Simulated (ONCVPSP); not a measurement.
# Pseudopotential generation for ruthenium: ONCV, PBE

Task: generate the file, and judge it by its errors in other configurations, its logarithmic derivatives, its ghosts and its cutoff.

The numbers are computed with ONCVPSP 4.0.1.1 (patched build) (PBE, scalar-relativistic, spin-unpolarised reference atom).

### 1 Starting point

Typed settings, in words:

```
element                 : ruthenium (Ru, Z = 44)
type                    : optimised norm-conserving Vanderbilt (ONCV)
frozen core             : [Ar] 3d10 4s2
valence charge          : 14
reference configuration : 4p6 4d7 5s1
partial waves           : 5s: rc 2.20 bohr, ncon 4, nbas 7, qcut 2.5 1/bohr, 2 projectors, debl 1.8 Ha; 4p: rc 1.20 bohr, ncon 3, nbas 7, qcut 8.2 1/bohr, 2 projectors, debl 1.2 Ha; 4d: rc 1.20 bohr, ncon 3, nbas 7, qcut 8.7 1/bohr, local; f scattering state at 0.31 Ha: rc 2.25 bohr, ncon 4, nbas 7, qcut 4.2 1/bohr, 2 projectors, debl 3.4 Ha
local potential         : the d channel
core correction         : not asked for
```

The nodes and maxima of the atom's own shells, from an earlier all-electron run, set the scale for the radii.

All-electron outer shells of the reference configuration (PBE, scalar-relativistic, ld1.x):

```json
{"shell": "4s", "level (eV)": "-76.37", "outermost node (bohr)": "0.48", "outermost maximum (bohr)": "0.92"}
{"shell": "4p", "level (eV)": "-46.42", "outermost node (bohr)": "0.49", "outermost maximum (bohr)": "0.98"}
{"shell": "4d", "level (eV)": "-5.20", "outermost node (bohr)": "0.48", "outermost maximum (bohr)": "1.21"}
{"shell": "5s", "level (eV)": "-4.24", "outermost node (bohr)": "1.24", "outermost maximum (bohr)": "2.73"}
{"shell": "5p", "level (eV)": "-0.91", "outermost node (bohr)": "1.41", "outermost maximum (bohr)": "3.97"}
```

### 2 The generation run

Ru.dat

```
# ATOM AND REFERENCE CONFIGURATION
# atsym  z   nc   nv     iexc    psfile
  Ru 44.00    7    3        4      upf
#
#   n    l    f
    1    0    2.00
    2    0    2.00
    2    1    6.00
    3    0    2.00
    3    1    6.00
    3    2   10.00
    4    0    2.00
    4    1    6.00
    4    2    7.00
    5    0    1.00
#
# PSEUDOPOTENTIAL AND OPTIMIZATION
# lmax
    3
#
#   l,   rc,      ep,       ncon, nbas, qcut
    0    2.20    0.00    4    7    2.50
    1    1.20    0.00    3    7    8.20
    2    1.20    0.00    3    7    8.70
    3    2.25    0.31    4    7    4.20
#
# LOCAL POTENTIAL
# lloc, lpopt,  rc(5),   dvloc0
    2    5    1.20    0.00
#
# VANDERBILT-KLEINMAN-BYLANDER PROJECTORs
# l, nproj, debl
    0    2    1.80
    1    2    1.20
    2    0    2.80
    3    2    3.40
#
# MODEL CORE CHARGE
# icmod, fcfact, rcfact
    0    0.00    0.00
#
# LOG DERIVATIVE ANALYSIS
# epsh1, epsh2, depsh
   -3.00    5.00    0.02
#
# OUTPUT GRID
# rlmax, drl
    6.00    0.01
#
# TEST CONFIGURATIONS
# ncnf
    4
# nvcnf
#   n    l    f
    3
    4    1    6.00
    4    2    7.00
    5    0    0.00
#
    3
    4    1    6.00
    4    2    6.00
    5    0    0.00
#
    3
    4    1    6.00
    4    2    5.00
    5    0    0.00
#
    3
    4    1    5.00
    4    2    7.00
    5    0    1.00
#
```

On the command line:

```sh
$ oncvpsp.x < Ru.dat > Ru.out
```

Output in Ru.out (without the consistency checks and plot data):

```text
ONCVPSP  (Optimized Norm-Conservinng Vanderbilt PSeudopotential)
scalar-relativistic version 4.0.1.1, modified

#   n    l    f        energy (Ha)
    1    0    2.00    -8.0619226E+02
    2    0    2.00    -1.1591338E+02
    2    1    6.00    -1.0381142E+02
    3    0    2.00    -2.0412248E+01
    3    1    6.00    -1.6435177E+01
    3    2   10.00    -1.0036845E+01
    4    0    2.00    -2.8065926E+00
    4    1    6.00    -1.7057633E+00
    4    2    7.00    -1.9118430E-01
    5    0    1.00    -1.5580714E-01

Reference configufation results
  iterations    32
  all-electron total energy (Ha)   -4.53075259D+03

Begin loop to  construct optimized pseudo wave functions
and semi-local pseudopoentials for all angular momenta

   Wellstate for l =  0  n =  7
     eigenvalue =   1.6442
     asymptotic potential =   2.1442
     half-point radius =  4.8935

Calculating optimized projector #   1

 for l=   0

    Fraction of norm inside rc  0.165949
    Optimizing pswf for qcut=   2.50 a_B^-1,  ecut=   3.12 Ha
    Residual kinetic energy error=  1.05D-03 Ha

    Energy error per electron        Cutoff
         Ha          eV             Ha
         0.01000     0.27211        1.82
         0.00100     0.02721        3.26
         0.00010     0.00272       20.77
         0.00001     0.00027       26.82

Calculating optimized projector #   2

 for l=   0

    Fraction of norm inside rc  0.131629
    Optimizing pswf for qcut=   2.50 a_B^-1,  ecut=   3.12 Ha
    Residual kinetic energy error=  6.95D-02 Ha

    Energy error per electron        Cutoff
         Ha          eV             Ha
         0.01000     0.27211       13.43
         0.00100     0.02721       32.44
         0.00010     0.00272       38.26
         0.00001     0.00027       52.31

WARNING wellstate: negative energy specified for n= 5 l=  1
WARNING scattering state with energy  0.25000000
WARNING will be used for the first projector

   Wellstate for l =  1  n =  5
     eigenvalue =   0.2500
     asymptotic potential =   0.7500
     half-point radius =  3.8720

Calculating optimized projector #   1

 for l=   1

    Fraction of norm inside rc  0.617526
    Optimizing pswf for qcut=   8.19 a_B^-1,  ecut=  33.52 Ha
    Residual kinetic energy error=  2.68D-04 Ha

    Energy error per electron        Cutoff
         Ha          eV             Ha
         0.01000     0.27211       19.87
         0.00100     0.02721       29.20
         0.00010     0.00272       69.44
         0.00001     0.00027      158.79

Calculating optimized projector #   2

 for l=   1

    Fraction of norm inside rc  0.059058
    Optimizing pswf for qcut=   8.19 a_B^-1,  ecut=  33.52 Ha
    Residual kinetic energy error=  7.14D-05 Ha

    Energy error per electron        Cutoff
         Ha          eV             Ha
         0.01000     0.27211        9.43
         0.00100     0.02721       24.63
         0.00010     0.00272       32.45
         0.00001     0.00027       69.73

Calculating optimized projector #   1

 for l=   2

    Fraction of norm inside rc  0.299890
    Optimizing pswf for qcut=   8.71 a_B^-1,  ecut=  37.93 Ha
    Residual kinetic energy error=  1.12D-05 Ha

    Energy error per electron        Cutoff
         Ha          eV             Ha
         0.01000     0.27211       19.71
         0.00100     0.02721       26.48
         0.00010     0.00272       32.44
         0.00001     0.00027       38.87

   Wellstate for l =  3  n =  4
     eigenvalue =   0.3100
     asymptotic potential =   0.8100
     half-point radius =  8.8239

   Wellstate for l =  3  n =  7
     eigenvalue =   3.7100
     asymptotic potential =   4.2100
     half-point radius =  4.4006

Calculating optimized projector #   1

 for l=   3

    Fraction of norm inside rc  0.010077
    Optimizing pswf for qcut=   4.20 a_B^-1,  ecut=   8.83 Ha
    Residual kinetic energy error=  1.64D-04 Ha

    Energy error per electron        Cutoff
         Ha          eV             Ha
         0.01000     0.27211        1.31
         0.00100     0.02721        5.39
         0.00010     0.00272        9.85
         0.00001     0.00027       33.32

Calculating optimized projector #   2

 for l=   3

    Fraction of norm inside rc  0.190092
    Optimizing pswf for qcut=   4.20 a_B^-1,  ecut=   8.83 Ha
    Residual kinetic energy error=  5.67D-01 Ha

    Energy error per electron        Cutoff
         Ha          eV             Ha
         0.01000     0.27211       40.90
         0.00100     0.02721       50.98
         0.00010     0.00272       58.69
         0.00001     0.00027       80.61

Construct Vanderbilt / Kleinmman-Bylander projectors

B matrix Hermiticity error, ll=   0
   1   2   -7.1374E-05

  Orthonormal projector coefficients  9.6968E+00  1.5632E+00

B matrix Hermiticity error, ll=   1
   1   2    2.3325E-04

  Orthonormal projector coefficients  7.4909E+00  1.6824E+00

B matrix Hermiticity error, ll=   3
   1   2    1.0597E-06

  Orthonormal projector coefficients -6.3561E+00 -4.2078E+00

Pseudoatom total energy  -67.909959

Diagnostic tests using Vanderbilt-Kleinman-Bylander pseudopotentials
  1 or more projectors used as specified by nproj input data

   l    rcore       rmatch      e in        delta e   norm test  slope test

   0   2.2131257   2.2803209  -0.1558071   0.0000001   1.0000252   1.0000206
   0   2.2131257   2.2803209   1.6441928   0.0000023   1.0001749   1.0001749

   1   1.2022978   1.2388021  -1.7057633   0.0000802   1.0001469   1.0002807
   1   1.2022978   1.2388021   0.2500000   0.0001124   1.0004200   1.0004200

   2   1.2022978   1.2388021  -0.1911843   0.0000080   1.0000074   0.9995471

   3   2.2532014   2.3216135   0.3100000   0.0000067   1.0000035   1.0000035
   3   2.2532014   2.3216135   3.7100000   0.0000526   1.0000379   1.0000379

 Testing for bound ghosts
   n   l    E NL Schr. Eq   E Basis Diag.   E Cutoff

       0                       -1.180474     37.87  WARNING - GHOST(-)
   1   0       -0.155807       -0.142820     37.87

   2   1       -1.705683       -1.704904    153.59

 Testing for highly-localized positive-energy ghosts
       l    <radius>/rc     E Basis Diag.   E Cutoff

Test configuration 0

   n   l     f        eae           eps        diff
   1   0  2.0000 -806.19226258
   2   0  2.0000 -115.91337527
   2   1  6.0000 -103.81142209
   3   0  2.0000  -20.41224764
   3   1  6.0000  -16.43517702
   3   2 10.0000  -10.03684495
   4   0  2.0000   -2.80659264
   4   1  6.0000   -1.70576332   -1.70568312    8.02D-05
   4   2  7.0000   -0.19118430   -0.19117629    8.02D-06
   5   0  1.0000   -0.15580714   -0.15580700    1.42D-07

    Total energies and differences
      AE_ref= -4.53075259D+03  AE_tst= -4.53075259D+03  dif=  0.00D+00
      PS_ref= -6.79099587D+01  PS_tst= -6.79099587D+01  dif= -4.26D-14
      PSP excitation error=  4.26D-14

Test configuration 1

   n   l     f        eae           eps        diff
   1   0  2.0000 -806.46376883
   2   0  2.0000 -116.18083304
   2   1  6.0000 -104.07911963
   3   0  2.0000  -20.68091432
   3   1  6.0000  -16.70382927
   3   2 10.0000  -10.30517050
   4   0  2.0000   -3.07860716
   4   1  6.0000   -1.97905601   -1.97684076    2.22D-03
   4   2  7.0000   -0.46095259   -0.46029300    6.60D-04

    Total energies and differences
      AE_ref= -4.53075259D+03  AE_tst= -4.53048460D+03  dif=  2.68D-01
      PS_ref= -6.79099587D+01  PS_tst= -6.76415998D+01  dif=  2.68D-01
      PSP excitation error= -3.66D-04

Test configuration 2

   n   l     f        eae           eps        diff
   1   0  2.0000 -806.94069381
   2   0  2.0000 -116.66201928
   2   1  6.0000 -104.56000089
   3   0  2.0000  -21.15985756
   3   1  6.0000  -17.18277160
   3   2 10.0000  -10.78457442
   4   0  2.0000   -3.54654378
   4   1  6.0000   -2.44066224   -2.43827619    2.39D-03
   4   2  6.0000   -0.88700655   -0.88576241    1.24D-03

    Total energies and differences
      AE_ref= -4.53075259D+03  AE_tst= -4.52981626D+03  dif=  9.36D-01
      PS_ref= -6.79099587D+01  PS_tst= -6.69742124D+01  dif=  9.36D-01
      PSP excitation error=  5.85D-04

Test configuration 3

   n   l     f        eae           eps        diff
   1   0  2.0000 -807.49912553
   2   0  2.0000 -117.22678289
   2   1  6.0000 -105.12440761
   3   0  2.0000  -21.71866251
   3   1  6.0000  -17.74156215
   3   2 10.0000  -11.34428134
   4   0  2.0000   -4.08196066
   4   1  6.0000   -2.96656351   -2.96458645    1.98D-03
   4   2  5.0000   -1.37266426   -1.37114055    1.52D-03

    Total energies and differences
      AE_ref= -4.53075259D+03  AE_tst= -4.52869090D+03  dif=  2.06D+00
      PS_ref= -6.79099587D+01  PS_tst= -6.58501963D+01  dif=  2.06D+00
      PSP excitation error=  1.93D-03

Test configuration 4

   n   l     f        eae           eps        diff
   1   0  2.0000 -806.75161213
   2   0  2.0000 -116.43887401
   2   1  6.0000 -104.34028145
   3   0  2.0000  -20.93053999
   3   1  6.0000  -16.95350527
   3   2 10.0000  -10.55386394
   4   0  2.0000   -3.27572191
   4   1  5.0000   -2.16345268   -2.16649085   -3.04D-03
   4   2  7.0000   -0.59970317   -0.60113318   -1.43D-03
   5   0  1.0000   -0.43874620   -0.43614431    2.60D-03

    Total energies and differences
      AE_ref= -4.53075259D+03  AE_tst= -4.52882728D+03  dif=  1.93D+00
      PS_ref= -6.79099587D+01  PS_tst= -6.59822478D+01  dif=  1.93D+00
      PSP excitation error= -2.40D-03
```

It took 5.3 s on 1 thread of Neoverse-N1, shared host.

The projector energies used in the p channel were -1.706, 0.250 Ha; the program set a typed value aside.

All-electron and pseudo partial waves u(r) = r·R(r), from the program's wave files:

```
r (bohr)    4p AE   4p PS
   0.113   0.2462  0.0277
   0.225  -0.4310  0.1085
   0.338  -0.5285  0.2394
   0.450  -0.1609  0.4090
   0.563   0.3102  0.6015
   0.675   0.6903  0.7854
   0.788   0.9354  0.9355
   0.900   1.0511  1.0290
   1.013   1.0704  1.0584
   1.125   1.0257  1.0243
   1.238   0.9435  0.9433
   1.350   0.8446  0.8445
   1.463   0.7403  0.7402
   1.575   0.6401  0.6401
   1.688   0.5467  0.5467
   1.800   0.4637  0.4636
   1.913   0.3901  0.3900
   2.025   0.3270  0.3270
   2.138   0.2725  0.2725
   2.250   0.2268  0.2268
   2.363   0.1879  0.1878
   2.475   0.1555  0.1555
   2.588   0.1283  0.1283
   2.700   0.1059  0.1059
   2.813   0.0871  0.0871
   2.925   0.0717  0.0717
```

### 3 Transferability, from the output's test configurations

Excitation and ionisation energies from 4p6 4d7 5s1, with the error of the potential.

| valence configuration | charge | ΔE all-electron (eV) | error AE − PS (meV) |
| --- | --- | --- | --- |
| 4p6 4d7 5s0 | +1 | 7.292 | -10.0 |
| 4p6 4d6 5s0 | +2 | 25.479 | +16 |
| 4p6 4d5 5s0 | +3 | 56.102 | +53 |
| 4p5 4d7 5s1 | +1 | 52.390 | -65 |

### 4 Does it scatter like the atom?

Taken from the files of the generation run. The phase is arctan(r·R′/R) of the radial function R, unwrapped, with energies in Ha. A pole is an energy at which the radial function vanishes at the test radius. The pseudo phase is shifted by a multiple of π to meet the all-electron one at the reference energy. Levels narrower than the energy grid can be missing from the poles. The last column is the largest difference on the grid between −0.5 and +0.5 Ha.

```tsv
channel	radius (bohr)	reference (Ha)	poles AE	poles PS	window around the reference with phases within 0.05 rad (Ha)	largest difference near zero (rad)
s	2.24	-0.16	-2.77, 2.19	-1.18, 2.19, 4.61	-1.0 to 3.3	0.000
p	1.22	-1.71	1.76	1.75	the whole range	0.000
d	1.22	-0.19	4.23	4.13	the whole range	0.000
f	2.28	0.31	2.00	1.97	the whole range	0.000
```

Phases (rad) along the scan:

| E (Ha) | s AE | s PS | p AE | p PS |
| --- | --- | --- | --- | --- |
| -2.98 | 1.122 | 1.323 | -0.352 | -0.352 |
| -2.54 | -1.764 | 1.292 | -0.703 | -0.703 |
| -2.10 | -1.850 | 1.248 | -0.954 | -0.954 |
| -1.66 | -1.925 | 1.174 | -1.124 | -1.124 |
| -1.22 | -2.039 | 0.697 | -1.242 | -1.242 |
| -0.78 | -2.270 | -2.260 | -1.327 | -1.327 |
| -0.34 | -2.879 | -2.878 | -1.391 | -1.391 |
| 0.10 | -3.861 | -3.861 | -1.442 | -1.442 |
| 0.54 | -4.322 | -4.323 | -1.484 | -1.484 |
| 0.98 | -4.508 | -4.509 | -1.519 | -1.519 |
| 1.42 | -4.608 | -4.608 | -1.549 | -1.550 |
| 1.86 | -4.673 | -4.673 | -1.577 | -1.577 |
| 2.30 | -4.724 | -4.726 | -1.603 | -1.603 |
| 2.74 | -4.771 | -4.779 | -1.627 | -1.627 |
| 3.18 | -4.822 | -4.856 | -1.651 | -1.651 |
| 3.62 | -4.889 | -5.154 | -1.675 | -1.676 |
| 4.06 | -5.000 | -7.621 | -1.700 | -1.701 |
| 4.50 | -5.260 | -7.833 | -1.727 | -1.728 |
| 4.94 | -6.213 | -7.904 | -1.756 | -1.758 |

### 5 Plane-wave cutoff and ghosts

From the same output: the cutoffs (Ha) at which the residual kinetic energy of the hardest occupied pseudo-wave falls to 1 and 0.1 mHa per electron are 29 Ha and 69 Ha.

The program's own ghost test: GHOST(-) flagged for s at -32.1 eV; no localised positive-energy state flagged.

Cutoff (Ha) at which the first wave of each channel reaches a given error (Ha per electron):

| error | s | p | d | f |
| --- | --- | --- | --- | --- |
| 1.0e-02 | 1.8 | 19.9 | 19.7 | 1.3 |
| 3.2e-03 | 2.5 | 25.1 | 23.1 | 3.0 |
| 1.0e-03 | 3.3 | 29.2 | 26.5 | 5.4 |
| 3.2e-04 | 8.7 | 33.1 | 29.7 | 7.6 |
| 1.0e-04 | 20.8 | 69.4 | 32.4 | 9.8 |
| 3.2e-05 | 24.1 | 113.9 | 35.2 | 20.0 |
| 1.0e-05 | 26.8 | 158.8 | 38.9 | 33.3 |

### 6 Summary of results

```
                                                quantity                     value
  cutoffs for 1 and 0.1 mHa per electron, occupied waves           29 Ha and 69 Ha
                                            bound ghosts            s at -32.12 eV
                                          GHOST(+) flags        none at low energy
                            largest test error (AE − PS)  -65 meV, for 4p5 4d7 5s1
largest phase difference near zero energy, channels read                 0.000 rad
                 projector energies reset by the program       p: -1.706, 0.250 Ha
```

What this shows: It has a bound ghost (s), a state that the atom doesn't have, and that rules the file out. The worst unpolarised test, 4p5 4d7 5s1, is off by 65 meV on 52.4 eV; by total energies transferability rates as fair. That test lies far up in energy; among those under 40 eV, nearer to bonding, the largest error is 16 meV. It counts as of middling hardness, with 29 Ha needed at the looser tolerance. Near zero energy the phases of the channels with partial waves agree within 0.001 rad.
